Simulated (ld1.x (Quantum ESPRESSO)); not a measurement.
**An RRKJ potential for Te, from input to tests**

Task: generate the file, and judge it by its errors in other configurations, its logarithmic derivatives, its ghosts and its cutoff.

The numbers are computed with ld1.x (Quantum ESPRESSO) 7.5 (PBE, scalar-relativistic, spin-unpolarised reference atom).

### 1 Settings

Typed settings, in words:

```json
{"element": "tellurium (Te, Z = 52)", "type": "norm-conserving RRKJ (Kleinman–Bylander form)", "frozen core": "[Kr]", "valence charge": "16", "reference configuration": "4d10 5s2 5p3 (charge +1)", "partial waves": "5s (bound): rc 1.85 bohr; 5p (bound): rc 1.90 bohr; 4d (bound): rc 1.50 bohr", "local potential": "the d channel", "core correction": "not asked for"}
```

The outer shells as boxes (Hund's rule for the drawing; the calculation is spin-unpolarised):

```
[Kr] core
4d [↑↓][↑↓][↑↓][↑↓][↑↓]
5s [↑↓]
5p [↑ ][↑ ][↑ ]
```

An earlier all-electron run gives the scale for the radii.

All-electron outer shells of the reference configuration (PBE, scalar-relativistic, ld1.x):

```json
{"shell": "4s", "level (eV)": "-173.44", "outermost node (bohr)": "0.38", "outermost maximum (bohr)": "0.70"}
{"shell": "4p", "level (eV)": "-123.46", "outermost node (bohr)": "0.38", "outermost maximum (bohr)": "0.74"}
{"shell": "4d", "level (eV)": "-50.68", "outermost node (bohr)": "0.36", "outermost maximum (bohr)": "0.81"}
{"shell": "5s", "level (eV)": "-23.44", "outermost node (bohr)": "0.91", "outermost maximum (bohr)": "1.77"}
{"shell": "5p", "level (eV)": "-13.68", "outermost node (bohr)": "1.00", "outermost maximum (bohr)": "2.11"}
```

### 2 The generation run

Te.in reads:

```
 &input
   title='Te', zed=52., rel=1, dft='PBE', iswitch=3,
   config='[Kr] 4d10 5s2 5p3',
   nld=3, rlderiv=2.05, eminld=-6.0, emaxld=5.0, deld=0.02
 /
 &inputp
   pseudotype=2, tm=.false., rho0=0.02, lloc=2,
   nlcc=.false.,
   file_pseudopw='Te.UPF', file_wfcaegen='ae.wfc', file_wfcncgen='nc.wfc', file_beta='beta', file_chi='chi'
 /
3
5S  1  0   2.00   0.00  1.85  1.85  0.0
5P  2  1   3.00   0.00  1.90  1.90  0.0
4D  3  2  10.00   0.00  1.50  1.50  0.0
 &test
   configts(1)='4d10 5s2 5p3'
 /
```

The run is started by

```console
ld1.x < Te.in > Te.out
```

The output, Te.out (without the banner and most projector matrices):

```text
     Program LD1 v.7.5
     --------------------------- All-electron run ----------------------------

     Te
     scalar relativistic calculation

     atomic number is 52.00
     dft =PBE   lsd =0 sic =0 latt =0  beta=0.20 tr2=1.0E-14
     Exchange-correlation= PBE
                           (   1   4   3   4   0   0   0)
     mesh =1245 r(mesh) =  99.36066 a.u. xmin = -7.00 dx = 0.01250
     1 Ry =  13.60569312 eV, c = 137.03599908

     n l     nl                  e(Ry)          e(Ha)          e(eV)
     1 0     1S 1( 2.00)     -2325.3839     -1162.6919    -31638.4591
     2 0     2S 1( 2.00)      -357.1633      -178.5816     -4859.4538
     2 1     2P 1( 6.00)      -320.6826      -160.3413     -4363.1094
     3 0     3S 1( 2.00)       -71.6120       -35.8060      -974.3303
     3 1     3P 1( 6.00)       -59.7547       -29.8774      -813.0047
     4 0     4S 1( 2.00)       -12.7477        -6.3738      -173.4413
     4 1     4P 1( 6.00)        -9.0740        -4.5370      -123.4586
     3 2     3D 1(10.00)       -41.8315       -20.9157      -569.1459
     4 2     4D 1(10.00)        -3.7247        -1.8623       -50.6768
     5 0     5S 1( 2.00)        -1.7230        -0.8615       -23.4427
     5 1     5P 1( 3.00)        -1.0056        -0.5028       -13.6825

     final scf error:  4.4E-15 reached in  23 iterations

     Etot =  -13588.254684 Ry,   -6794.127342 Ha, -184877.623306 eV

     Ekin =   14237.474408 Ry,    7118.737204 Ha,  193710.707636 eV
     Encl =  -32837.559561 Ry,  -16418.779781 Ha, -446777.758296 eV
     Eh   =    5362.341150 Ry,    2681.170575 Ha,   72958.368114 eV
     Exc  =    -350.510681 Ry,    -175.255340 Ha,   -4768.940760 eV

     normalization and overlap integrals

     s(1S/1S) =  1.000000  <r> =   0.0278  <r2> =    0.0010  r(max) =   0.0178
     s(2S/2S) =  1.000000  <r> =   0.1198  <r2> =    0.0169  r(max) =   0.1014
     s(2P/2P) =  1.000000  <r> =   0.1048  <r2> =    0.0134  r(max) =   0.0810
     s(3S/3S) =  1.000000  <r> =   0.3221  <r2> =    0.1186  r(max) =   0.2934
     s(3P/3P) =  1.000000  <r> =   0.3202  <r2> =    0.1189  r(max) =   0.2861
     s(4S/4S) =  1.000000  <r> =   0.7646  <r2> =    0.6607  r(max) =   0.7038
     s(4P/4P) =  1.000000  <r> =   0.8210  <r2> =    0.7686  r(max) =   0.7399
     s(3D/3D) =  1.000000  <r> =   0.2968  <r2> =    0.1043  r(max) =   0.2372
     s(4D/4D) =  1.000000  <r> =   0.9704  <r2> =    1.1066  r(max) =   0.8076
     s(5S/5S) =  1.000000  <r> =   2.0317  <r2> =    4.6626  r(max) =   1.7749
     s(5P/5P) =  1.000000  <r> =   2.4821  <r2> =    7.0276  r(max) =   2.1144

     ------------------------ End of All-electron run ------------------------

     --------------------- Generating NC pseudopotential ---------------------

      Generating local pot.: lloc=2, matching radius rcloc =   1.5000

      Wfc   5S  rcut= 1.866  Estimated cut-off energy=       13.04 Ry
      Using 4 Bessel functions for this wfc, rho(0) = 0.020
      This function has    0 nodes for 0 < r <    1.866

      Wfc   5P  rcut= 1.913  Estimated cut-off energy=       46.94 Ry
      This function has    0 nodes for 0 < r <    1.913

     ------------------- End of pseudopotential generation -------------------

     [... the all-electron block is printed once more ...]


     Computing logarithmic derivative in   2.04936
     Computing logarithmic derivative in   2.04936
     Computing the partial wave expansion
     R is outside the sphere for l=    0 j= 0.00
     R is outside the sphere for l=    1 j= 0.00
       no projector for channel:   2

     ---------------------- Testing the pseudopotential ----------------------

     Te
     scalar relativistic calculation

     atomic number is 52.00   valence charge is 16.00
     dft =PBE   lsd =0 sic =0 latt =0  beta=0.20 tr2=1.0E-14
     mesh =1245 r(mesh) =  99.36066 xmin = -7.00 dx = 0.01250

     n l     nl             e AE (Ry)        e PS (Ry)    De AE-PS (Ry)
     3 2     4D   1(10.00)       -3.72467       -3.72469        0.00001
     1 0     5S   1( 2.00)       -1.72300       -1.72301        0.00001
     2 1     5P   1( 3.00)       -1.00564       -1.00565        0.00000

     eps = 6.3E-15  iter = 18

     Etot =  -13588.254684 Ry,   -6794.127342 Ha, -184877.623306 eV
     Etotps =  -187.320098 Ry,     -93.660049 Ha,   -2548.619769 eV

     Ekin =     126.729978 Ry,      63.364989 Ha,    1724.249196 eV
     Encl =    -448.356285 Ry,    -224.178142 Ha,   -6100.198022 eV
     Ehrt =     149.401549 Ry,      74.700775 Ha,    2032.711634 eV
     Ecxc =     -19.313419 Ry,      -9.656710 Ha,    -262.772452 eV
     Epseu=       4.218078 Ry,       2.109039 Ha,      57.389875 eV

     ---------------------- End of pseudopotential test ----------------------
```

It took 2 s on 1 thread of Neoverse-V2, shared host. (Generation and the later configuration tests together.)

All-electron and pseudo partial waves u(r) = r·R(r), from the program's wave files:

| r (bohr) | 5s AE | 5s PS |
| --- | --- | --- |
| 0.095 | -0.1630 | 0.0329 |
| 0.190 | 0.2045 | 0.0617 |
| 0.285 | 0.2236 | 0.0838 |
| 0.380 | -0.0366 | 0.0995 |
| 0.475 | -0.2862 | 0.1121 |
| 0.570 | -0.4043 | 0.1271 |
| 0.665 | -0.3869 | 0.1510 |
| 0.760 | -0.2738 | 0.1893 |
| 0.855 | -0.1096 | 0.2450 |
| 0.950 | 0.0706 | 0.3173 |
| 1.045 | 0.2442 | 0.4022 |
| 1.140 | 0.3985 | 0.4928 |
| 1.235 | 0.5276 | 0.5811 |
| 1.330 | 0.6300 | 0.6597 |
| 1.425 | 0.7069 | 0.7232 |
| 1.520 | 0.7607 | 0.7694 |
| 1.615 | 0.7944 | 0.7983 |
| 1.710 | 0.8112 | 0.8123 |
| 1.805 | 0.8137 | 0.8138 |
| 1.900 | 0.8049 | 0.8049 |
| 1.995 | 0.7870 | 0.7870 |
| 2.090 | 0.7621 | 0.7621 |
| 2.185 | 0.7319 | 0.7319 |
| 2.280 | 0.6980 | 0.6980 |
| 2.375 | 0.6616 | 0.6616 |
| 2.470 | 0.6238 | 0.6238 |

### 3 Configuration tests

Te.test.in reads:

```
 &input
   title='Te', zed=52., rel=1, dft='PBE', iswitch=2,
   config='[Kr] 4d10 5s2 5p3'
 /
 &test
   file_pseudo='Te.UPF', nconf=8,
   configts(1)='4d10 5s2 5p3',
   configts(2)='4d10 5s2 5p4',
   configts(3)='4d10 5s2 5p2',
   configts(4)='4d10 5s2 5p1',
   configts(5)='4d10 5s1 5p4',
   configts(6)='4d9 5s2 5p4',
   configts(7)='4d9 5s2 5p5',
   configts(8)='4d10 5s0 5p6'
 /
```

The run is started by

```console
ld1.x < Te.test.in > Te.test.out
```

Te.test.out, the pseudopotential blocks, each with the warnings that came before it:

```text
     ---------------------- Testing the pseudopotential ----------------------

     Te
     scalar relativistic calculation

     atomic number is 52.00   valence charge is 16.00
     dft =PBE   lsd =0 sic =0 latt =0  beta=0.20 tr2=1.0E-14
     mesh =1245 r(mesh) =  99.36066 xmin = -7.00 dx = 0.01250

     n l     nl             e AE (Ry)        e PS (Ry)    De AE-PS (Ry)
     3 2     4D   1(10.00)       -3.72467       -3.72469        0.00001
     1 0     5S   1( 2.00)       -1.72300       -1.72301        0.00001
     2 1     5P   1( 3.00)       -1.00564       -1.00565        0.00000

     eps = 3.8E-15  iter = 22

     Etot =  -13588.254684 Ry,   -6794.127342 Ha, -184877.623306 eV
     Etotps =  -187.320098 Ry,     -93.660049 Ha,   -2548.619767 eV

     Ekin =     126.729978 Ry,      63.364989 Ha,    1724.249196 eV
     Encl =    -448.356285 Ry,    -224.178142 Ha,   -6100.198020 eV
     Ehrt =     149.401549 Ry,      74.700775 Ha,    2032.711633 eV
     Ecxc =     -19.313419 Ry,      -9.656709 Ha,    -262.772452 eV
     Epseu=       4.218078 Ry,       2.109039 Ha,      57.389875 eV

     ---------------------- End of pseudopotential test ----------------------

     ---------------------- Testing the pseudopotential ----------------------

     Te
     [...]
     n l     nl             e AE (Ry)        e PS (Ry)    De AE-PS (Ry)
     3 2     4D   1(10.00)       -3.06146       -3.06549        0.00403
     1 0     5S   1( 2.00)       -1.11044       -1.11082        0.00038
     2 1     5P   1( 4.00)       -0.43754       -0.43767        0.00012

     eps = 7.2E-15  iter = 24

     Etot =  -13588.969734 Ry,   -6794.484867 Ha, -184887.352059 eV
     Etotps =  -188.035407 Ry,     -94.017703 Ha,   -2558.352040 eV
     dEtot_ae =      -0.715050 Ry
     dEtot_ps =      -0.715309 Ry,   Delta E=       0.000259 Ry

     [...]
     ---------------------- End of pseudopotential test ----------------------

     BEWARE! Errors in PS-KS equations
     Warning: n=1, l=0 expected 0 nodes, found 1
     Warning: n=2, l=1 expected 0 nodes, found 1
     ---------------------- Testing the pseudopotential ----------------------

     Te
     [...]
     n l     nl             e AE (Ry)        e PS (Ry)    De AE-PS (Ry)
     3 2     4D   1(10.00)       -4.48250       -6.18456        1.70206  !
     1 0     5S   1( 2.00)       -2.40445       -3.90648        1.50203  !
     2 1     5P   1( 2.00)       -1.63930       -1.84674        0.20744  !

     eps = 1.6E-15  iter = 37

     Etot =  -13586.937253 Ry,   -6793.468626 Ha, -184859.698745 eV
     Etotps =  -185.040450 Ry,     -92.520225 Ha,   -2517.603577 eV
     dEtot_ae =       1.317431 Ry
     dEtot_ps =       2.279648 Ry,   Delta E=      -0.962217 Ry

     [...]
     ---------------------- End of pseudopotential test ----------------------

     BEWARE! Errors in PS-KS equations
     ---------------------- Testing the pseudopotential ----------------------

     Te
     [...]
     n l     nl             e AE (Ry)        e PS (Ry)    De AE-PS (Ry)
     3 2     4D   1(10.00)       -5.31680       -6.18456        0.86776  !
     1 0     5S   1( 2.00)       -3.13782       -3.90648        0.76866  !
     2 1     5P   1( 1.00)       -2.32305       -2.32305        0.00000

     eps = 4.3E-15  iter = 20

     Etot =  -13584.960316 Ry,   -6792.480158 Ha, -184832.801151 eV
     Etotps =  -183.670015 Ry,     -91.835008 Ha,   -2498.957863 eV
     dEtot_ae =       3.294368 Ry
     dEtot_ps =       3.650083 Ry,   Delta E=      -0.355715 Ry

     [...]
     ---------------------- End of pseudopotential test ----------------------

     BEWARE! Errors in PS-KS equations
     Warning: n=3, l=2 expected 0 nodes, found 1
     ---------------------- Testing the pseudopotential ----------------------

     Te
     [...]
     n l     nl             e AE (Ry)        e PS (Ry)    De AE-PS (Ry)
     3 2     4D   1(10.00)       -3.82493       -8.29829        4.47335  !
     1 0     5S   1( 1.00)       -1.78038       -0.00026       -1.78012  !
     2 1     5P   1( 4.00)       -1.05093       -0.00000       -1.05093  !

     eps = 9.6E-15  iter = 98

     Etot =  -13587.531278 Ry,   -6793.765639 Ha, -184867.780870 eV
     Etotps =  -171.802505 Ry,     -85.901253 Ha,   -2337.492167 eV
     dEtot_ae =       0.723406 Ry
     dEtot_ps =      15.517592 Ry,   Delta E=     -14.794187 Ry

     [...]
     ---------------------- End of pseudopotential test ----------------------

     BEWARE! Errors in PS-KS equations
     ---------------------- Testing the pseudopotential ----------------------

     Te
     [...]
     n l     nl             e AE (Ry)        e PS (Ry)    De AE-PS (Ry)
     3 2     4D   1( 9.00)       -4.20658       -9.92611        5.71953  !
     1 0     5S   1( 2.00)       -1.88482       -2.43831        0.55349  !
     2 1     5P   1( 4.00)       -1.11336       -1.11336        0.00000

     eps = 8.4E-15  iter = 23

     Etot =  -13585.349634 Ry,   -6792.674817 Ha, -184838.098092 eV
     Etotps =  -172.025995 Ry,     -86.012997 Ha,   -2340.532891 eV
     dEtot_ae =       2.905050 Ry
     dEtot_ps =      15.294103 Ry,   Delta E=     -12.389054 Ry

     [...]
     ---------------------- End of pseudopotential test ----------------------

     BEWARE! Errors in PS-KS equations
     ---------------------- Testing the pseudopotential ----------------------

     Te
     [...]
     n l     nl             e AE (Ry)        e PS (Ry)    De AE-PS (Ry)
     3 2     4D   1( 9.00)       -3.51714       -9.92611        6.40897  !
     1 0     5S   1( 2.00)       -1.24575       -1.60868        0.36293  !
     2 1     5P   1( 5.00)       -0.51555       -0.51555        0.00000

     eps = 2.2E-15  iter = 33

     Etot =  -13586.157940 Ry,   -6793.078970 Ha, -184849.095647 eV
     Etotps =  -168.491066 Ry,     -84.245533 Ha,   -2292.437739 eV
     dEtot_ae =       2.096744 Ry
     dEtot_ps =      18.829032 Ry,   Delta E=     -16.732288 Ry

     [...]
     ---------------------- End of pseudopotential test ----------------------

     ---------------------- Testing the pseudopotential ----------------------

     Te
     [...]
     n l     nl             e AE (Ry)        e PS (Ry)    De AE-PS (Ry)
     3 2     4D   1(10.00)       -3.25492       -3.26501        0.01010  !
     1 0     5S   1( 0.00)       -1.21726       -1.21756        0.00030
     2 1     5P   1( 6.00)       -0.51619       -0.51598       -0.00021

     eps = 9.6E-15  iter = 28

     Etot =  -13587.595200 Ry,   -6793.797600 Ha, -184868.650577 eV
     Etotps =  -186.660049 Ry,     -93.330025 Ha,   -2539.639347 eV
     dEtot_ae =       0.659483 Ry
     dEtot_ps =       0.660049 Ry,   Delta E=      -0.000565 Ry

     [...]
     ---------------------- End of pseudopotential test ----------------------
```

5 tests gave no usable energy difference (4d10 5s2 5p2; 4d10 5s2 5p1; 4d10 5s1 5p4; 4d9 5s2 5p4; others).

Excitation and ionisation energies from 4d10 5s2 5p3, with the error of the potential.

```tsv
valence configuration	charge	ΔE all-electron (eV)	error AE − PS (meV)
4d10 5s2 5p4	0	-9.729	+3.5
4d10 5s0 5p6	0	8.973	-7.7
```

### 4 Logarithmic derivatives

Taken from the files of the generation run. The phase is arctan(r·u′/u) with u = r·R, unwrapped, with energies in Ry. A pole is an energy at which the radial function vanishes at the test radius. The pseudo phase is shifted by a multiple of π to meet the all-electron one at the reference energy. Levels narrower than the energy grid can be missing from the poles. The last column is the largest difference on the grid between −1 and +1 Ry.

```tsv
channel	radius (bohr)	reference (Ry)	poles AE	poles PS	window around the reference with phases within 0.05 rad (Ry)	largest difference near zero (rad)
s	2.05	-1.72	1.49	1.27	below 3.0	0.012
p	2.05	-1.01	3.38	3.06	the whole range	0.008
d	2.05	-3.72	-3.53	-3.53	below 1.1	0.031
```

Phases (rad) along the scan:

| E (Ry) | d AE | d PS | p AE | p PS |
| --- | --- | --- | --- | --- |
| -6.00 | 1.335 | 1.335 | 1.332 | 1.358 |
| -5.48 | 1.313 | 1.313 | 1.315 | 1.320 |
| -4.96 | 1.276 | 1.277 | 1.294 | 1.295 |
| -4.44 | 1.190 | 1.190 | 1.267 | 1.267 |
| -3.92 | 0.207 | 0.208 | 1.233 | 1.232 |
| -3.40 | -1.639 | -1.639 | 1.187 | 1.186 |
| -2.88 | -1.754 | -1.753 | 1.121 | 1.119 |
| -2.36 | -1.808 | -1.807 | 1.019 | 1.017 |
| -1.84 | -1.853 | -1.851 | 0.843 | 0.841 |
| -1.32 | -1.902 | -1.899 | 0.499 | 0.498 |
| -0.80 | -1.963 | -1.959 | -0.131 | -0.131 |
| -0.28 | -2.049 | -2.041 | -0.759 | -0.763 |
| 0.24 | -2.182 | -2.168 | -1.102 | -1.108 |
| 0.76 | -2.417 | -2.386 | -1.279 | -1.287 |
| 1.28 | -2.862 | -2.796 | -1.383 | -1.392 |
| 1.80 | -3.513 | -3.426 | -1.451 | -1.463 |
| 2.32 | -4.008 | -3.950 | -1.500 | -1.514 |
| 2.84 | -4.272 | -4.237 | -1.538 | -1.555 |
| 3.36 | -4.419 | -4.395 | -1.570 | -1.590 |
| 3.88 | -4.510 | -4.492 | -1.597 | -1.623 |
| 4.40 | -4.572 | -4.557 | -1.623 | -1.655 |
| 4.92 | -4.617 | -4.605 | -1.647 | -1.690 |

### 5 Plane-wave convergence, by spherical Bessel functions

This step uses the generator's waves and projectors in a separate script. Basis: spherical Bessel functions vanishing at 20 bohr, q² up to the cutoff; potential fixed at the reference.

All-electron valence levels (Ry): 5s -1.7230, 5p -1.0056, 4d -3.7247. The lowest levels of each channel (Ry) by cutoff; the last column sums, over occupied levels, occupation times the distance from the level at 400 Ry. A positive value at high cutoff is not a bound level.

| cutoff (Ry) | s #1 | s #2 | p #1 | p #2 | d #1 | f #1 | Σ f·Δε (mRy) |
| --- | --- | --- | --- | --- | --- | --- | --- |
| 8 | -1.6601 | -1.1962 | -1.0106 | -0.2340 | -0.6840 | -0.0578 | 30547.8 |
| 15 | -6.1035 | -1.6679 | -1.0114 | -0.2370 | -1.2377 | -0.0579 | 24997.7 |
| 30 | -13.0732 | -1.7092 | -3.6296 | -1.0054 | -2.5727 | -0.0580 | 11548.0 |
| 45 | -14.7571 | -1.7221 | -5.5927 | -1.0057 | -3.3704 | -0.0581 | 3545.3 |
| 60 | -14.9992 | -1.7230 | -6.1043 | -1.0057 | -3.6518 | -0.0581 | 729.2 |
| 90 | -15.0132 | -1.7230 | -6.2610 | -1.0057 | -3.7235 | -0.0581 | 11.6 |
| 100 | -15.0140 | -1.7230 | -6.2618 | -1.0057 | -3.7243 | -0.0581 | 3.6 |
| 140 | -15.0162 | -1.7230 | -6.2630 | -1.0057 | -3.7245 | -0.0581 | 1.5 |
| 160 | -15.0164 | -1.7230 | -6.2634 | -1.0057 | -3.7246 | -0.0581 | 0.6 |
| 200 | -15.0164 | -1.7230 | -6.2636 | -1.0057 | -3.7247 | -0.0581 | 0.1 |
| 400 | -15.0164 | -1.7230 | -6.2636 | -1.0057 | -3.7247 | -0.0581 | 0.0 |

The sum stays within 10 mRy from 100 Ry and within 1 mRy from 160 Ry. The sum leaves out empty levels, which can need more. Ghost test: ghost states, bound below the all-electron valence or empty levels of the same l: s at -204.3 eV, p at -85.2 eV.

### 6 Results

| quantity | value |
| --- | --- |
| cutoffs for 10 and 1 mRy, occupied levels | 100 Ry and 160 Ry |
| bound ghosts | s at -204.31 eV, p at -85.22 eV |
| largest test error (AE − PS) | -7.7 meV, for 4d10 5s0 5p6 (5 tests unsolved) |
| largest phase difference near zero energy, channels read | 0.031 rad |

**Reading.** A bound ghost (s, p) makes it unfit for use: electrons can fall into a state that the atom doesn't have. The worst unpolarised test, 4d10 5s0 5p6, is off by 7.7 meV on 9.0 eV; by total energies transferability rates as good where solved. Atomic tests can pass in spite of a ghost, since they solve only for the levels asked. Of the tests 5 gave no usable energy difference, which is a warning in itself. The potential is hard: the looser tolerance needs 100 Ry. The slowest occupied level is 4d: taken alone it needs 100 Ry to come within 1 mRy, against 45 Ry for 5s. All of this concerns the isolated atom, not yet a solid.
